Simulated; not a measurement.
# WC: one candidate of a structure search, part 2 of 2

The task: take a trial cell of WC to zero force and stress.

DFT PBE, scalar-relativistic, plane waves, PAW.

**4. Another rough relaxation**

The end of the coarse run is the new start.

input.yaml

```yaml
crystal:
  lattice:
    - [2.9172963921, 0.0, 0.0]
    - [0.0, 2.9172963921, 0.0]
    - [0.0, 0.0, 23.8]
  atoms:
    - { symbol: W, position: [0.0, 0.0, 0.2941176471] }
    - { symbol: C, position: [0.5, 0.5, 0.2941176471] }
  periodic: [true, true, false]
basis:
  ecutwfc: 420
kpoints:
  mp_grid: { grid: [6, 6, 1] }
hamiltonian:
  xc: pbe
scf:
  occupations: { method: gaussian, width: 0.1 }
  lower_state_search: "off"
output:
  forces: true
  stress: true
  eigenvalues: true
relax:
  adjacent_minimum: "off"
  f_tol: 0.04
  max_steps: 70
  cell: { stress_2d_tol: 0.16 }
```

Command:

```bash
$ dft run input.yaml --threads 1 --pin off --max-ram 2048MiB --backend cpu --events-out ev --progress --plain --runs-dir out
```

Log, shortened:

```text
[...]
relax step   3: F+E_penalty+E_count = -10633.22562813 eV  Δ(F+E_penalty+E_count) = -9.094e-5 eV  max|allowed force component| = 7.620e-25 eV/Å  Δτ_max = 0.0000 Å  P = -0.031 N/m  Ω = 203.152 Å³  fix = [c, alpha, beta]  reactions: c -0.000 N/m  stress off target by 3.14e-2 N/m on what of [...]
SCF converged after 3 iterations
Free energy (F): -10633.225628 eV
[...]
E sigma→0 (E₀):  -10633.219283 eV
Entropy (-TS):   -0.012689 eV (-6.345 meV/atom)
Fermi energy:    -5.129397 eV
[...]
--- Forces (eV/Å), atoms counted from 1 ---
  atom   1  W     -0.00000000     0.00000000     0.00000000
  atom   2  C      0.00000000    -0.00000000     0.00000000
[...]
--- 2D stress c σ (N/m, compression-positive) ---
       -0.031377      -0.000000       0.000000
       -0.000000      -0.031377       0.000000
        0.000000       0.000000      -0.000000
  P = ½ c Tr σ = -0.0314 N/m
--- Band table (eV; the first three rows and the last of 10) ---
  k-point 0: bands = ["-79.7095", "-43.8636", "-43.8143", "-43.8143", "-18.4551", "-9.1532", "-8.0538", "-6.5587", "-5.1501", "-5.1501", "-3.9201", "-3.9201", "-3.8391"]
[...]
--- Relaxed structure (2 steps of the walk, 2 accepted, 1 SCFs on fresh bases) ---
  F+E_penalty+E_count = -10633.22562813 eV   max|allowed force component| = 7.620e-25 eV/Å   (the final SCF, on the basis selected at the relaxed cell)
  cell:  # Å, volume = 203.1516 Å³
    - [2.92160566860276, 1.1958729190707278e-35, 0.0]
    - [1.1958729190707278e-35, 2.92160566860276, 4.327589861552886e-114]
    - [0.0, 3.5305510603541083e-113, 23.8]
  atoms:
    - { symbol: W, position: [2.0630509441921003e-36, -1.6504407553536802e-35, 0.2941176471] }
    - { symbol: C, position: [0.5, 0.5, 0.2941176471] }
```

Run time: 8.4 s. Hardware: 1 thread of Arm Neoverse V1, shared host; peak memory 0.37 GiB.

**5. Relaxation on the finer mesh**

The end of the coarse run is the new start.

input.yaml

```yaml
crystal:
  lattice:
    - [2.9216056686, 0.0, 0.0]
    - [0.0, 2.9216056686, 0.0]
    - [0.0, 0.0, 23.8]
  atoms:
    - { symbol: W, position: [0.0, 0.0, 0.2941176471] }
    - { symbol: C, position: [0.5, 0.5, 0.2941176471] }
  periodic: [true, true, false]
basis:
  ecutwfc: 420
kpoints:
  mp_grid: { grid: [18, 18, 1] }
hamiltonian:
  xc: pbe
scf:
  occupations: { method: gaussian, width: 0.1 }
output:
  forces: true
  stress: true
  eigenvalues: true
relax:
  adjacent_minimum: "off"
  f_tol: 0.01
  max_steps: 80
  cell: { stress_2d_tol: 0.02 }
```

Command:

```bash
$ dft run input.yaml --threads 1 --pin off --max-ram 2048MiB --backend cpu --events-out ev --progress --plain --runs-dir out
```

Log, shortened:

```text
Warning: RAYON_NUM_THREADS=1 ignored (pool sized by the plan → 1); use --threads N
[...]
Pseudopotentials: kind: paw
Pseudopotential: W, paw, valence charge 14, recommended cutoff 420 eV (normal), W.paw
Pseudopotential: C, paw, valence charge 4, recommended cutoff 420 eV (normal), C.paw
Functional definition: PBE
[...]
Crystal: 2 atoms, lattice volume = 203.152 Å³
Basis set: ecut = 420 eV, 3907 PW (Γ), exchange–correlation on 40×40×320 points (8 copies of the dense FFT grid, shifted against one another)
Bands: 13, of which v1, the nominal top of the filled ones, is band 9 counted from 1 (8 counted from 0)
Symmetry: 16 space group operations
Space group: P4/mmm (ITA 123), of the structure as read, at distance tolerance 5.9e-5 Å
k-points: 55 of 324
[...]
SCF iter   1: F=—  HF=-10633.362431 eV  |F-HF|=—  |Δ(HF+E_count)|=         —  Δρ=9.07e-3  dr2=3.39e-1  ethr=1.77e-3  ⟨swp⟩=10.5  Hψ=6405  notcnv=0
[...]
  atom   2  C      0.00000000     0.00000000     0.00000000
[...]
--- 2D stress c σ (N/m, compression-positive) ---
        0.018388       0.000000       0.000000
        0.000000       0.018388       0.000000
        0.000000       0.000000       0.000000
  P = ½ c Tr σ = 0.0184 N/m
--- Band table (eV; the first three rows and the last of 55) ---
  k-point 0: bands = ["-79.5057", "-43.6603", "-43.6339", "-43.6339", "-18.4533", "-9.0566", "-8.0348", "-6.4585", "-5.1644", "-5.1644", "-3.7676", "-3.7676", "-3.7051"]
[...]
--- Relaxed structure (2 steps of the walk, 2 accepted, 1 SCFs on fresh bases) ---
  F+E_penalty+E_count = -10633.25136148 eV   max|allowed force component| = 3.944e-31 eV/Å   (the final SCF, on the basis selected at the relaxed cell)
  cell:  # Å, volume = 202.7514 Å³
    - [2.918727021820083, -4.785845824799217e-35, 0.0]
    - [-4.785845824799217e-35, 2.918727021820083, 0.0]
    - [0.0, 0.0, 23.8]
  atoms:
    - { symbol: W, position: [6.437525027862209e-38, -6.437525027862209e-38, 0.2941176471] }
    - { symbol: C, position: [0.5, 0.5, 0.2941176471] }
```

It took 36 s on 1 thread of Arm Neoverse V1, shared host; peak memory 0.48 GiB.

The steps of the relaxation:

```tsv
step	energy from step 1 (eV/cell)	largest force component (eV/Å)	area (Å²)
1	0.0000	0.0000	8.536
2	-0.0002	0.0000	8.519
3	-0.0002	0.0000	8.519
```

Step 1 is the start. The plane-wave basis is chosen anew at step 3, where the geometry repeats and the energy can jump.

```tsv
	before	after
a (Å)	2.922	2.919
b (Å)	2.922	2.919
γ (°)	90.0	90.0
area (Å²/atom)	4.27	4.26
thickness between outermost nuclei (Å)	0.00	0.00
shortest distance (Å)	2.066	2.064
layer group	p4/mmm (No. 61)	p4/mmm (No. 61)
```

**6. Changing settings: occupations.method tetrahedron_uncorrected, n_extra_bands 8, width left out**

input.yaml

```yaml
crystal:
  lattice:
    - [2.9187270218, 0.0, 0.0]
    - [0.0, 2.9187270218, 0.0]
    - [0.0, 0.0, 23.8]
  atoms:
    - { symbol: W, position: [0.0, 0.0, 0.2941176471] }
    - { symbol: C, position: [0.5, 0.5, 0.2941176471] }
  periodic: [true, true, false]
basis:
  ecutwfc: 420
kpoints:
  mp_grid: { grid: [18, 18, 1] }
hamiltonian:
  xc: pbe
scf:
  occupations: { method: tetrahedron_uncorrected }
  n_extra_bands: 8
output:
  forces: true
  eigenvalues: true
  stress: true
```

Command:

```bash
$ dft run input.yaml --threads 1 --pin off --max-ram 2048MiB --backend cpu --events-out ev --progress --plain --runs-dir out
```

Log, shortened:

```text
Warning: RAYON_NUM_THREADS=1 ignored (pool sized by the plan → 1); use --threads N
scf.n_extra_bands = 8 over 9 filled bands (N_el = 18.0): the run solves 17 bands
[...]
Pseudopotentials: kind: paw
Pseudopotential: W, paw, valence charge 14, recommended cutoff 420 eV (normal), W.paw
Pseudopotential: C, paw, valence charge 4, recommended cutoff 420 eV (normal), C.paw
Functional definition: PBE
[...]
Crystal: 2 atoms, lattice volume = 202.751 Å³
Basis set: ecut = 420 eV, 3907 PW (Γ), exchange–correlation on 40×40×320 points (8 copies of the dense FFT grid, shifted against one another)
Bands: 17, of which v1, the nominal top of the filled ones, is band 9 counted from 1 (8 counted from 0)
Symmetry: 16 space group operations
Space group: P4/mmm (ITA 123), of the structure as read, at distance tolerance 5.9e-5 Å
k-points: 55 of 324
[...]
SCF converged after 11 iterations
an eigenvalue changed by more than its tolerance at an iteration that met the thresholds in force, so the SCF went on 2 times: the last check found none over its tolerance
Free energy (F): -10633.228447 eV
[...]
E sigma→0 (E₀):  -10633.228447 eV
Entropy (-TS):   -0.000013 eV (-0.006 meV/atom)
Fermi energy:    -5.108139 eV
[...]
--- Forces (eV/Å), atoms counted from 1 ---
  atom   1  W      0.00000000    -0.00000000     0.00000000
  atom   2  C      0.00000000     0.00000000     0.00000000
[...]
--- 2D stress c σ (N/m, compression-positive) ---
        0.058784       0.000000       0.000000
        0.000000       0.058784       0.000000
        0.000000       0.000000       0.000000
  P = ½ c Tr σ = 0.0588 N/m
--- Band table (eV; the first three rows and the last of 55) ---
  k-point 0: bands = ["-79.5308", "-43.6727", "-43.6661", "-43.6661", "-18.4994", "-9.0965", "-8.0688", "-6.4702", "-5.2148", "-5.2148", "-3.7897", "-3.7897", "-3.7434", "-1.0346 (-1.0353°)", "-0.3922 (-0.4028°)", "0.5190", "0.8180"]
[...]
  ° read free of the cell's end (the report's vacuum.weakly_bound_levels)
```

Run time: 17 s. Hardware: 1 thread of Arm Neoverse V1, shared host; peak memory 0.47 GiB.

```tsv
run	ending	energy change	gap (eV)	force (eV/Å)	cycles	time
step 5	converged	0	0.00	0.00	-	36 s
variant	converged	+8.4 meV/atom (σ→0)	0.00	0.00	11	17 s
```

Changing the smearing and band count moves the energy by +8.4 meV/atom (σ→0 values).

**7. Results**

What follows sums up all 2 parts. Changes of volume or cell count from the first structure of part 1.

| quantity | value |
| --- | --- |
| symmetry at the end (tolerance 0.05 Å) | layer group p4/mmm (No. 61) |
| relaxed cell | a = 2.919 Å, b = 2.919 Å, γ = 90.0° |
| area | 4.26 Å²/atom |
| thickness between outermost nuclei | 0.00 Å |
| energy over the elements | +1.26 eV/atom |
| gap on the mesh | none (metal) |

In words: The layer group p4/mmm (No. 61) is kept, and the area per atom shrinks by 43.1 % from the first guess. The formation energy is positive, so the separate elements lie lower. No finished test with a distortion of lower symmetry is shown, so the end may be a saddle point. Spin-orbit coupling is left out for W.
